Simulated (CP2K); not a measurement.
# CH4OSeSi (SMILES O=C([SiH3])[SeH]): PM6

Aim: the vertical electron affinity of CH4OSeSi at PM6, from 2 runs. The job is set up through an ASE script.

Program for the calculation: CP2K 2026.2.

2 further runs of the same task are left out: 2 set aside as unsound or not needed.

## (1) Starting point

CH4OSeSi has 8 atoms, charge 0, and is taken as a singlet. As SMILES, `O=C([SiH3])[SeH]`. Geometry: a GFN2-xTB relaxation, a rough one for these elements and not checked as a minimum. This is one conformer, not always the lowest.

Bond lengths: O1–C2 1.192 Å, C2–Si3 1.930 Å, C2–Se4 1.969 Å, Si3–H5 1.463 Å, Si3–H6 1.463 Å, Si3–H7 1.456 Å, Se4–H8 1.451 Å. Angles: O1–C2–Si3 124.4°, O1–C2–Se4 117.9°, Si3–C2–Se4 117.7°, C2–Si3–H5 105.6°, C2–Si3–H6 105.7°, C2–Si3–H7 106.2°, C2–Se4–H8 93.9°, H5–Si3–H6 111.0°, H5–Si3–H7 113.8°, H6–Si3–H7 113.7°.

## (2) Energy and gradient at PM6

molecule.xyz

```xyz
8

O      1.795490    -1.021210     0.588820
C      0.677850    -0.739100     0.283680
Si     0.085700     1.042930    -0.161960
Se    -0.654630    -2.187740     0.224570
H     -0.446980     0.952390    -1.521850
H     -0.973350     1.359010     0.796510
H      1.256390     1.900780    -0.045780
H     -1.740450    -1.307060    -0.163980
```

job.py

```python
import numpy as np
from ase.io import read
from ase.calculators.cp2k import CP2K

atoms = read("molecule.xyz")
atoms.set_cell([19.5, 20.1, 18.3])
atoms.center()
template = """
&FORCE_EVAL
  METHOD QS
  &DFT
    CHARGE 0
    MULTIPLICITY 1
    &QS
      METHOD PM6
      EPS_DEFAULT 1.0E-10
      &SE
        &COULOMB
          CUTOFF [angstrom] 50
          RC_RANGE [angstrom] 0
        &END COULOMB
        &EXCHANGE
          CUTOFF [angstrom] 50
          RC_RANGE [angstrom] 0
        &END EXCHANGE
      &END SE
    &END QS
    &POISSON
      PERIODIC NONE
      POISSON_SOLVER ANALYTIC
    &END POISSON
    &SCF
      SCF_GUESS ATOMIC
      EPS_SCF 1.0E-07
      MAX_SCF 50
      &OT ON
        MINIMIZER DIIS
        PRECONDITIONER FULL_ALL
      &END OT
      &OUTER_SCF
        EPS_SCF 1.0E-07
        MAX_SCF 10
      &END OUTER_SCF
    &END SCF
    &PRINT
      &MOMENTS
        PERIODIC F
        REFERENCE COM
        MAX_MOMENT 1
      &END MOMENTS
      &MO_CUBES
        NLUMO 3
        NHOMO -1
        WRITE_CUBE F
      &END MO_CUBES
      &HIRSHFELD OFF
      &END HIRSHFELD
    &END PRINT
  &END DFT
  &SUBSYS
  &END SUBSYS
&END FORCE_EVAL
"""
cp2k = CP2K(command="cp2k.psmp -s", label="calc", inp=template, basis_set=None, basis_set_file=None, potential_file=None, pseudo_potential=None, xc=None, cutoff=None, max_scf=None, charge=None, uks=False,
            force_eval_method=None, print_level="LOW", poisson_solver=None, stress_tensor=False)
atoms.calc = cp2k
e = atoms.get_potential_energy()
f = atoms.get_forces()
print(f"energy = {e:.6f} eV")
print("forces (eV/angstrom):")
for s, v in zip(atoms.get_chemical_symbols(), f):
    print(f"{s:2s} {v[0]:10.5f} {v[1]:10.5f} {v[2]:10.5f}")
```

Started as:

```bash
$ OMP_NUM_THREADS=1 python job.py
```

Log:

```text
energy = -682.240881 eV
forces (eV/angstrom):
O     0.73096   -0.41839    0.24072
C    -0.33823    0.18096   -0.11184
Si   -0.22953   -0.23734   -0.01393
Se    0.21922   -0.20338    0.08587
H    -0.07156    0.04661   -0.29799
H    -0.19158    0.13311    0.21144
H     0.24076    0.30629   -0.00001
H    -0.36004    0.19215   -0.11424
```

calc.out:

```text
CP2K| version string:                                       CP2K version 2026.2
 CP2K| Input file name                                                  calc.inp

 GLOBAL| Basis set file name                                           BASIS_SET
 GLOBAL| Potential file name                                           POTENTIAL
 GLOBAL| Coordinate file name                                      __STD_INPUT__
 GLOBAL| Method name                                                        CP2K
 GLOBAL| Project name                                                       calc
 GLOBAL| Run type                                                   ENERGY_FORCE
 GLOBAL| FFT library                                                       FFTW3
 GLOBAL| Diagonalization library                                       ScaLAPACK
 GLOBAL| Global print level                                                  LOW
 GLOBAL| Total number of message passing processes                             1
 GLOBAL| Number of threads for this process                                    1
 GLOBAL| CPU model name                                                  UNKNOWN

 GENERATE|  Preliminary Number of Bonds generated:                             0
 GENERATE|  Achieved consistency in connectivity generation.

[... 3 lines left out ...]
 *** WARNING in qs_kind_types.F:2264 :: Information provided in the input ***
[... 5 lines left out ...]
 *** WARNING in qs_kind_types.F:2264 :: Information provided in the input ***
[... 71 lines left out ...]
  Step     Update method      Time    Convergence         Total energy    Change
[... 17 lines left out ...]
  Heat of formation [kcal/mol]:                               -26.19843207631781
[... 14 lines left out ...]
  Step     Update method      Time    Convergence         Total energy    Change
[... 16 lines left out ...]
  Total energy [eV]:                                         -682.24088059448775
[... 4 lines left out ...]
  outer SCF iter =    2 RMS gradient =   0.36E-07 energy =        -25.0718921239
[... 2 lines left out ...]
 SE_DIPOLE| Dipole type                                             non-periodic
[... 1 line left out ...]
 SE_DIPOLE| Moment [Debye]          2.00307481      -3.31954835       1.02731634
[... 2 lines left out ...]
 *** WARNING in qs_scf_post_se.F:140 :: Printing of MO cube files not ***
[... 28 lines left out ...]
 -------------------------------------------------------------------------------
```

Wall time 1.3 s (1 thread of Arm Neoverse V1, shared host).

## (3) The doublet anion, same level

molecule.xyz is that of step 2.

job.py

```python
import numpy as np
from ase.io import read
from ase.calculators.cp2k import CP2K

atoms = read("molecule.xyz")
atoms.set_cell([19.5, 20.1, 18.3])
atoms.center()
template = """
&FORCE_EVAL
 METHOD QS
 &DFT
  CHARGE -1
  MULTIPLICITY 2
  UKS T
  &QS
   METHOD PM6
   EPS_DEFAULT 1.0E-10
   &SE
    &COULOMB
     CUTOFF [angstrom] 50
     RC_RANGE [angstrom] 0
    &END COULOMB
    &EXCHANGE
     CUTOFF [angstrom] 50
     RC_RANGE [angstrom] 0
    &END EXCHANGE
   &END SE
  &END QS
  &POISSON
   PERIODIC NONE
   POISSON_SOLVER ANALYTIC
  &END POISSON
  &SCF
   SCF_GUESS ATOMIC
   EPS_SCF 1.0E-07
   MAX_SCF 50
   &OT ON
    MINIMIZER DIIS
    PRECONDITIONER FULL_ALL
   &END OT
   &OUTER_SCF
    EPS_SCF 1.0E-07
    MAX_SCF 5
   &END OUTER_SCF
  &END SCF
  &PRINT
   &MOMENTS
    PERIODIC F
    REFERENCE COM
    MAX_MOMENT 1
   &END MOMENTS
   &MO_CUBES
    NLUMO 5
    NHOMO -1
    WRITE_CUBE F
   &END MO_CUBES
   &HIRSHFELD OFF
   &END HIRSHFELD
  &END PRINT
 &END DFT
 &SUBSYS
 &END SUBSYS
&END FORCE_EVAL
"""
calculator = CP2K(command="cp2k.psmp -s", label="molecule", inp=template, basis_set=None, basis_set_file=None, potential_file=None, pseudo_potential=None, xc=None, cutoff=None, max_scf=None, charge=None, uks=False,
            force_eval_method=None, print_level="LOW", poisson_solver=None, stress_tensor=False)
atoms.calc = calculator
print("E / eV:", round(atoms.get_potential_energy(), 6))
forces = atoms.get_forces()
print(np.array2string(forces, precision=5, suppress_small=True))
print("largest force / (eV/A): %.4f" % np.linalg.norm(forces, axis=1).max())
```

Started as:

```bash
$ OMP_NUM_THREADS=1 python job.py
```

Log:

```text
E / eV: -683.5716
[[ 2.72332 -1.09208  0.81564]
 [-1.7591   3.50837 -1.01138]
 [ 0.43701 -3.09873  0.63353]
 [-0.67027 -1.06489  0.02596]
 [-0.23565  0.47286 -0.35426]
 [-0.33086  0.54109  0.05321]
 [ 0.1771   0.57252 -0.05997]
 [-0.34154  0.16087 -0.10273]]
largest force / (eV/A): 4.0529
```

molecule.out:

```text
CP2K| version string:                                       CP2K version 2026.2
 CP2K| Input file name                                              molecule.inp

 GLOBAL| Basis set file name                                           BASIS_SET
 GLOBAL| Potential file name                                           POTENTIAL
 GLOBAL| Coordinate file name                                      __STD_INPUT__
 GLOBAL| Method name                                                        CP2K
 GLOBAL| Project name                                                   molecule
 GLOBAL| Run type                                                   ENERGY_FORCE
 GLOBAL| FFT library                                                       FFTW3
 GLOBAL| Diagonalization library                                       ScaLAPACK
 GLOBAL| Global print level                                                  LOW
 GLOBAL| Total number of message passing processes                             1
 GLOBAL| Number of threads for this process                                    1
 GLOBAL| CPU model name                                                  UNKNOWN

 GENERATE|  Preliminary Number of Bonds generated:                             0
 GENERATE|  Achieved consistency in connectivity generation.

[... 3 lines left out ...]
 *** WARNING in qs_kind_types.F:2264 :: Information provided in the input ***
[... 5 lines left out ...]
 *** WARNING in qs_kind_types.F:2264 :: Information provided in the input ***
[... 79 lines left out ...]
  Step     Update method      Time    Convergence         Total energy    Change
[... 17 lines left out ...]
  Heat of formation [kcal/mol]:                               -56.87586204626074
[... 14 lines left out ...]
  Step     Update method      Time    Convergence         Total energy    Change
[... 14 lines left out ...]
  Total energy [eV]:                                         -683.57159964698587
[... 4 lines left out ...]
  outer SCF iter =    2 RMS gradient =   0.94E-07 energy =        -25.1207951514
[... 2 lines left out ...]
 SE_DIPOLE| Dipole type                                             non-periodic
[... 1 line left out ...]
 SE_DIPOLE| Moment [Debye]          4.09965900      -0.84804140       1.08589262
[... 2 lines left out ...]
 *** WARNING in qs_scf_post_se.F:140 :: Printing of MO cube files not ***
[... 28 lines left out ...]
 -------------------------------------------------------------------------------
```

It took 1.9 s on 1 thread of Arm Neoverse V1, shared host.

## (4) Summary of results

At PM6:

| quantity | value |
| --- | --- |
| singlet CH4OSeSi: total energy | -25.07189 Eh |
| singlet CH4OSeSi: dipole moment | 4.01 D |
| singlet CH4OSeSi: heat of formation | -26.2 kcal/mol |
| doublet anion: total energy | -25.12080 Eh |
| doublet anion: heat of formation | -56.9 kcal/mol |
| vertical electron affinity (to the doublet anion) | 1.331 eV |

What this shows: At fixed nuclei the extra electron is bound by 1.33 eV (128 kJ/mol). A minimal valence basis can't be trusted even for the sign of an electron affinity.
